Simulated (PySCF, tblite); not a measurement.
# C₇H₁₀BBr: geometry, infrared bands and NMR shifts

What infrared bands and NMR shifts should C₇H₁₀BBr (`C#C[C@@H]1BCCC[C@@H]1Br`) show?

Computed with tblite 0.8.0 and PySCF 2.14.0, with density-fitted response routines of our own, on a single molecule in the gas phase. Atoms are numbered from 0 throughout.

## (1) Starting geometry

19 atoms, charge 0, multiplicity 1; geometry from: force field or distance geometry start.

Bonds of the start (Å): C0–C1 1.22, C1–C2 1.45, C2–B3 1.60, B3–C4 1.61, C4–C5 1.54, C5–C6 1.54, C6–C7 1.54, C7–Br8 1.95, C7–C2 1.54, C0–H9 1.05, C2–H10 1.11, B3–H11 1.17, C4–H12 1.11, C4–H13 1.10, C5–H14 1.11, C5–H15 1.12, C6–H16 1.12, C6–H17 1.12, C7–H18 1.12.

## (2) Geometry optimisation with GFN2-xTB

The job: settings as JSON, then the geometry in Å.

```
{"job": {"kind": "relax", "xc": "GFN2-xTB", "basis": "xTB"}, "charge": 0, "multiplicity": 1}
C      3.031900     0.087300     0.500500
C      2.021600     0.316300    -0.150000
C      0.819000     0.577200    -0.920700
B     -0.114000     1.599400    -0.113000
C     -0.947300     0.974600     1.116000
C     -1.630000    -0.334000     0.678000
C     -0.634700    -1.318400     0.029900
C      0.023700    -0.709300    -1.222900
Br     1.139000    -2.048000    -2.107000
H      3.893400    -0.105900     1.069100
H      1.104600     1.061100    -1.880800
H     -0.385100     2.652900    -0.540400
H     -0.257400     0.778700     1.963000
H     -1.707800     1.706700     1.440200
H     -2.450300    -0.101600    -0.033200
H     -2.083600    -0.809500     1.586800
H      0.147300    -1.604100     0.774200
H     -1.189700    -2.248400    -0.249900
H     -0.790500    -0.465900    -1.947200
```

The run is started by

```bash
> OMP_NUM_THREADS=1 python probes_run.py task.json out
```

This one command runs all jobs of the session in turn.

What it wrote:

```text
step      E/eV     max force
  0    -689.12123    2.689
  1    -689.03696    7.518
  2    -689.24778    0.441
  3    -689.26758    0.359
  4    -689.29036    0.211
  5    -689.29448    0.180
  6    -689.30753    0.181
  7    -689.31229    0.177
  8    -689.31726    0.137
  9    -689.32051    0.148
 10    -689.32395    0.149
 11    -689.32693    0.159
 12    -689.33007    0.158
 13    -689.33318    0.133
 14    -689.33639    0.141
 15    -689.33948    0.135
 16    -689.34235    0.137
 17    -689.34512    0.132
 18    -689.34802    0.148
 19    -689.35099    0.141
 20    -689.35414    0.147
 21    -689.35774    0.147
 22    -689.36176    0.153
 23    -689.36582    0.169
 24    -689.36958    0.180
 25    -689.37301    0.175
 26    -689.37634    0.148
 27    -689.37961    0.166
 28    -689.38232    0.129
 29    -689.38415    0.092
 30    -689.38538    0.084
 31    -689.38661    0.126
 32    -689.38796    0.120
 33    -689.39063    0.102
 34    -689.39198    0.123
 35    -689.39374    0.115
 36    -689.39465    0.068
 37    -689.39527    0.053
 38    -689.39578    0.066
 39    -689.39640    0.080
 40    -689.39699    0.077
 41    -689.39750    0.047
 42    -689.39793    0.039
 43    -689.39832    0.052
 44    -689.39870    0.061
 45    -689.39911    0.051
 46    -689.39954    0.049
 47    -689.40001    0.053
 48    -689.40054    0.071
 49    -689.40112    0.077
 50    -689.40165    0.048
 51    -689.40204    0.045
 52    -689.40232    0.043
 53    -689.40253    0.035
 54    -689.40273    0.031
 55    -689.40292    0.030
 56    -689.40307    0.031
 57    -689.40319    0.031
 58    -689.40329    0.026
 59    -689.40338    0.021
 60    -689.40343    0.015
 61    -689.40347    0.011
 62    -689.40350    0.011
 63    -689.40354    0.014
 64    -689.40358    0.014
 65    -689.40363    0.017
 66    -689.40369    0.018
 67    -689.40376    0.020
 68    -689.40384    0.021
 69    -689.40392    0.025
 70    -689.40402    0.026
 71    -689.40414    0.031
 72    -689.40430    0.038
 73    -689.40446    0.028
 74    -689.40457    0.023
 75    -689.40464    0.017
 76    -689.40471    0.020
 77    -689.40478    0.023
 78    -689.40484    0.015
 79    -689.40487    0.010
```

Hardware: 1 thread of Arm Neoverse N1, shared host.

Step by step: (not every step is listed) (the energy doesn't fall at every step)

```
step  energy from step 0 (eV)  largest force (eV/Å)
   0                   0.0000                2.6886
   1                   0.0843                7.5182
   2                  -0.1266                0.4405
   3                  -0.1463                0.3586
   4                  -0.1691                0.2113
   5                  -0.1733                0.1799
   6                  -0.1863                0.1814
   7                  -0.1911                0.1769
   8                  -0.1960                0.1375
  14                  -0.2152                0.1409
  20                  -0.2329                0.1470
  26                  -0.2551                0.1476
  32                  -0.2667                0.1195
  38                  -0.2745                0.0661
  44                  -0.2775                0.0611
  50                  -0.2804                0.0476
  56                  -0.2818                0.0312
  62                  -0.2823                0.0108
  68                  -0.2826                0.0215
  74                  -0.2833                0.0232
  75                  -0.2834                0.0174
  76                  -0.2835                0.0202
  77                  -0.2835                0.0229
  78                  -0.2836                0.0146
  79                  -0.2836                0.0103
```

Distances of close pairs at the start and the end, largest changes first:

```
  bond  before (Å)  after (Å)  change (Å)
 B3–C4       1.611      1.569      -0.042
C7–Br8       1.954      1.988      +0.034
C5–H15       1.122      1.092      -0.029
C6–H17       1.119      1.093      -0.026
 C0–C1       1.223      1.198      -0.025
C6–H16       1.117      1.093      -0.024
C7–H18       1.117      1.093      -0.024
 C6–C7       1.541      1.518      -0.023
```

The next job starts from the end point, and lists it.

## (3) Harmonic vibrations with GFN2-xTB

The job: settings as JSON, then the geometry in Å.

```
{"job": {"kind": "ir", "xc": "GFN2-xTB", "basis": "xTB"}, "charge": 0, "multiplicity": 1}
C      2.899057     0.140874     0.439696
C      1.922632     0.357861    -0.219430
C      0.712984     0.573311    -1.003190
B     -0.036924     1.585997    -0.038247
C     -1.022600     0.990702     1.028128
C     -1.631695    -0.368068     0.659668
C     -0.584693    -1.311510     0.068599
C     -0.040530    -0.732843    -1.224888
Br     1.132008    -2.075347    -2.105017
H      3.773710    -0.051819     0.985883
H      1.014951     0.994531    -1.968225
H      0.250325     2.719755    -0.051088
H     -0.423728     0.866367     1.939402
H     -1.820968     1.681757     1.307029
H     -2.427849    -0.216661    -0.074040
H     -2.080414    -0.834527     1.539281
H      0.237304    -1.447484     0.776141
H     -1.034797    -2.288504    -0.123253
H     -0.848578    -0.575142    -1.943911
```

What it wrote:

```text
mode    cm-1     km/mol
  1      69.0      0.94
  2      94.6      1.85
  3     107.8      0.11
  4     183.8      0.39
  5     205.1      2.11
  6     231.3      2.09
  7     258.9      0.17
  8     309.9      2.25
  9     351.9      1.13
 10     437.7      3.89
 11     472.0      0.13
 12     566.4      4.43
 13     616.2     17.28
 14     634.3     27.16
 15     675.8     15.07
 16     700.2     23.47
 17     774.8     38.79
 18     810.6     29.60
 19     854.2     15.44
 20     900.3      4.74
 21     938.2      3.74
 22     950.6      1.03
 23     997.5      5.27
 24    1010.5     28.28
 25    1089.9      7.52
 26    1108.8     33.39
 27    1134.0     11.78
 28    1156.9     34.72
 29    1167.6    125.90
 30    1192.9      4.48
 31    1215.2      2.37
 32    1222.8     77.00
 33    1273.9      4.44
 34    1296.4      4.27
 35    1304.3     17.59
 36    1343.3     12.60
 37    1348.0      8.11
 38    1450.9     11.41
 39    1481.4      0.83
 40    1499.7      1.77
 41    2269.0      4.19
 42    2655.7    132.25
 43    2916.2     14.89
 44    2928.0     21.24
 45    2943.5     14.96
 46    2961.2     28.90
 47    2972.5     22.89
 48    2978.1     39.34
 49    2984.0     59.21
 50    2985.2     47.34
 51    3395.9      6.42
```

The strongest bands and the atoms that carry them (share of the mass-weighted mode):

```
cm⁻¹  km/mol                                   atoms
 775    38.8              B3 28 %, C7 13 %, H11 11 %
1157    34.7              H10 31 %, C2 19 %, C7 16 %
1168   125.9                       B3 44 %, H11 14 %
1223    77.0                      H18 37 %, H15 15 %
2656   132.2                                H11 92 %
2978    39.3  H13 44 %, H16 15 %, H14 14 %, H15 13 %
2984    59.2            H16 52 %, H17 27 %, H13 11 %
2985    47.3  H15 33 %, H13 32 %, H14 14 %, H17 13 %
```

## (4) NMR shieldings: PBE0/pcSseg-1

The job, as its differences from that of step 3:

```diff
@@ -1,2 +1,2 @@
-{"job": {"kind": "ir", "xc": "GFN2-xTB", "basis": "xTB"}, "charge": 0, "multiplicity": 1}
+{"job": {"kind": "nmr", "xc": "PBE0", "basis": "pcSseg-1"}, "charge": 0, "multiplicity": 1}
 C      2.899057     0.140874     0.439696
```

Method: GIAO PBE0/pcSseg-1 NMR shielding, non-relativistic, gas phase.

What it wrote:

```text
coarse grid: 73496 points
cycle   1  E = -2870.6604836916  dE = -7.031e-02  |g| = 7.968e-01  |ddm| = 4.134e+00
cycle   2  E = -2870.6656244034  dE = -5.141e-03  |g| = 5.364e-01  |ddm| = 9.723e-01
cycle   3  E = -2870.7137926326  dE = -4.817e-02  |g| = 1.706e-01  |ddm| = 5.951e-01
cycle   4  E = -2870.7199915233  dE = -6.199e-03  |g| = 7.290e-02  |ddm| = 1.948e-01
cycle   5  E = -2870.7211440362  dE = -1.153e-03  |g| = 2.267e-02  |ddm| = 7.186e-02
cycle   6  E = -2870.7212652046  dE = -1.212e-04  |g| = 3.725e-03  |ddm| = 2.090e-02
cycle   7  E = -2870.7212682100  dE = -3.005e-06  |g| = 1.277e-03  |ddm| = 4.725e-03
final grid: 156464 points
cycle   8  E = -2870.7213343177  dE =  3.779e-07  |g| = 1.968e-03  |ddm| = 4.979e-03
cycle   9  E = -2870.7213329027  dE =  1.415e-06  |g| = 3.127e-03  |ddm| = 5.145e-03
cycle  10  E = -2870.7213352779  dE = -2.375e-06  |g| = 2.020e-04  |ddm| = 3.029e-03
cycle  11  E = -2870.7213352874  dE = -9.473e-09  |g| = 5.847e-05  |ddm| = 2.304e-04
cycle  12  E = -2870.7213352882  dE = -8.331e-10  |g| = 1.291e-05  |ddm| = 5.588e-05
converged SCF energy = -2870.7213352882

GIAO shielding tensors (ppm)
atom      isotropic    diamagn.    paramagn.     s11        s22        s33       span
  0 C       98.350     258.036    -159.687     20.201     33.027    241.820    221.619
  1 C      105.579     265.372    -159.793      6.581     21.652    288.503    281.922
  2 C      145.387     246.319    -100.932    123.144    153.426    159.589     36.445
  3 B       22.631     188.276    -165.646    -49.353     -0.277    117.522    166.874
  4 C      162.146     249.734     -87.587    140.240    160.405    185.794     45.555
  5 C      157.571     246.241     -88.670    146.222    154.020    172.470     26.248
  6 C      148.006     246.406     -98.399    131.496    141.964    170.558     39.062
  7 C      115.826     243.164    -127.338     73.999    114.612    158.866     84.867
  8 Br    2063.274    3121.928   -1058.654   1383.938   1822.687   2983.197   1599.258
  9 H       29.794      34.193      -4.400     24.338     24.816     40.228     15.890
 10 H       28.172      27.192       0.980     23.317     27.118     34.080     10.763
 11 H       24.406      28.411      -4.004     20.682     25.512     27.025      6.343
 12 H       30.390      29.439       0.952     26.520     28.660     35.991      9.470
 13 H       29.920      28.671       1.249     24.584     28.322     36.853     12.269
 14 H       30.280      30.024       0.256     25.639     29.431     35.770     10.131
 15 H       29.749      29.215       0.534     24.077     28.161     37.010     12.933
 16 H       29.102      30.050      -0.948     26.159     30.009     31.140      4.981
 17 H       29.526      29.699      -0.173     23.134     31.084     34.361     11.227
 18 H       27.314      29.965      -2.651     21.895     27.520     32.528     10.633
```

It took 92 s on 1 thread of Arm Neoverse N1, shared host; peak memory 0.95 GiB.

The references, computed at this level on geometries of the same kind, shield at (ppm): ¹H TMS 31.72, ¹³C TMS 186.9, ¹¹B BF3·OEt2 100.1, ⁷⁹Br HBr 2622. Their shielding less the atom's gives the shift. The references are single molecules in the gas phase.

```
atoms                                              environment  σ (ppm)  δ (ppm)  δ scaled to CDCl3
   C0                                   terminal alkyne carbon     98.3     88.6               84.5
   C1                                            alkyne carbon    105.6     81.3               77.5
   C7                                      sp3 CH bonded to Br    115.8     71.1               52.6
   C2                           propargylic sp3 CH bonded to B    145.4     41.5               38.6
   C6                                        sp3 CH2 in a ring    148.0     38.9               36.1
   C5                                        sp3 CH2 in a ring    157.6     29.4               26.7
   C4                                      sp3 CH2 bonded to B    162.1     24.8               22.3
  H11  hydrogen on a boron bonded to 2 C, in a 6-membered ring    24.41     7.31                  –
  H18                       hydrogen on an sp3 CH bonded to Br    27.31     4.40               4.26
  H10             hydrogen on a propargylic sp3 CH bonded to B    28.17     3.55               3.45
  H16                         hydrogen on an sp3 CH2 in a ring    29.10     2.61               2.57
  H17                         hydrogen on an sp3 CH2 in a ring    29.53     2.19               2.17
  H15                         hydrogen on an sp3 CH2 in a ring    29.75     1.97               1.96
   H9                     hydrogen on a terminal alkyne carbon    29.79     1.92               1.92
  H13                       hydrogen on an sp3 CH2 bonded to B    29.92     1.80               1.80
  H14                         hydrogen on an sp3 CH2 in a ring    30.28     1.44               1.46
  H12                       hydrogen on an sp3 CH2 bonded to B    30.39     1.33               1.36
   B3             boron bonded to 2 C, H, in a 6-membered ring     22.6     77.4                  –
  Br8                                      bromine bonded to C     2063      559                  –
```

The scaled column applies a straight-line fit of computed shieldings to shifts measured in CDCl3, with any fitted terms for Cl, Br or S neighbours (root-mean-square error 0.16 ppm for H, 1.9 ppm for C).

The run also stored atomic charges by several schemes (e):

```
atoms  Mulliken    IAO  Hirshfeld  ESP fit
   C0     -0.41  -0.23      -0.10    -0.30
   C1      0.23  -0.01      -0.03    -0.15
   C2     -0.27  -0.26      -0.09     0.15
   B3      0.40   0.20       0.18     0.27
   C4     -0.45  -0.41      -0.14    -0.13
   C5     -0.20  -0.25      -0.06     0.08
   C6     -0.14  -0.26      -0.08     0.01
   C7     -0.23  -0.11       0.01    -0.46
  Br8     -0.13  -0.11      -0.07    -0.10
```

Mayer bond orders: C0–C1 2.52, C1–C2 0.98, C2–B3 0.89, B3–C4 1.01, C4–C5 1.04, C5–C6 1.03, C6–C7 0.96, C7–Br8 1.02, C7–C2 0.99.

Ring of atoms C2, B3, C4, C5, C6, C7: NICS(0) 0.4, NICS(1) -1.7, NICS(1)zz 3.2 ppm (means of both faces).

## (5) Results

```
                                   quantity                                                           value
  strongest single infrared mode (GFN2-xTB)                                           2656 cm⁻¹, 132 km/mol
               zero-point energy (GFN2-xTB)                                                   93.5 kcal/mol
     ¹³C shifts against TMS (PBE0/pcSseg-1)                    88.6, 81.3, 71.1, 41.5, 38.9, 29.4, 24.8 ppm
      ¹H shifts against TMS (PBE0/pcSseg-1)  7.31, 4.40, 3.55, 2.61, 2.19, 1.97, 1.92, 1.80, 1.44, 1.33 ppm
¹¹B shifts against BF3·OEt2 (PBE0/pcSseg-1)                                                        77.4 ppm
    ⁷⁹Br shifts against HBr (PBE0/pcSseg-1)                                                         559 ppm
```

**Reading.** Relaxing lowered the energy by 0.284 eV in 79 steps; the close pair that moved most is B3–C4, from 1.611 to 1.569 Å. All 51 modes are real, so the xTB geometry is a minimum. The strongest single mode, at 2656 cm⁻¹, moves mainly H11. Unscaled tight-binding wavenumbers are off by several per cent, some by more. Its intensities can rank the bands wrongly. C7 stands next to heavy halogen, whose spin-orbit shielding this run leaves out, so the computed shift lies too far downfield, most of all for carbon beside Br or I. At PBE0/pcSseg-1: The largest span, 1599 ppm, is at Br8, where the paramagnetic term is -1059 ppm. Spin-orbit coupling is left out, which matters for shieldings and couplings at and beside the heavy atoms.
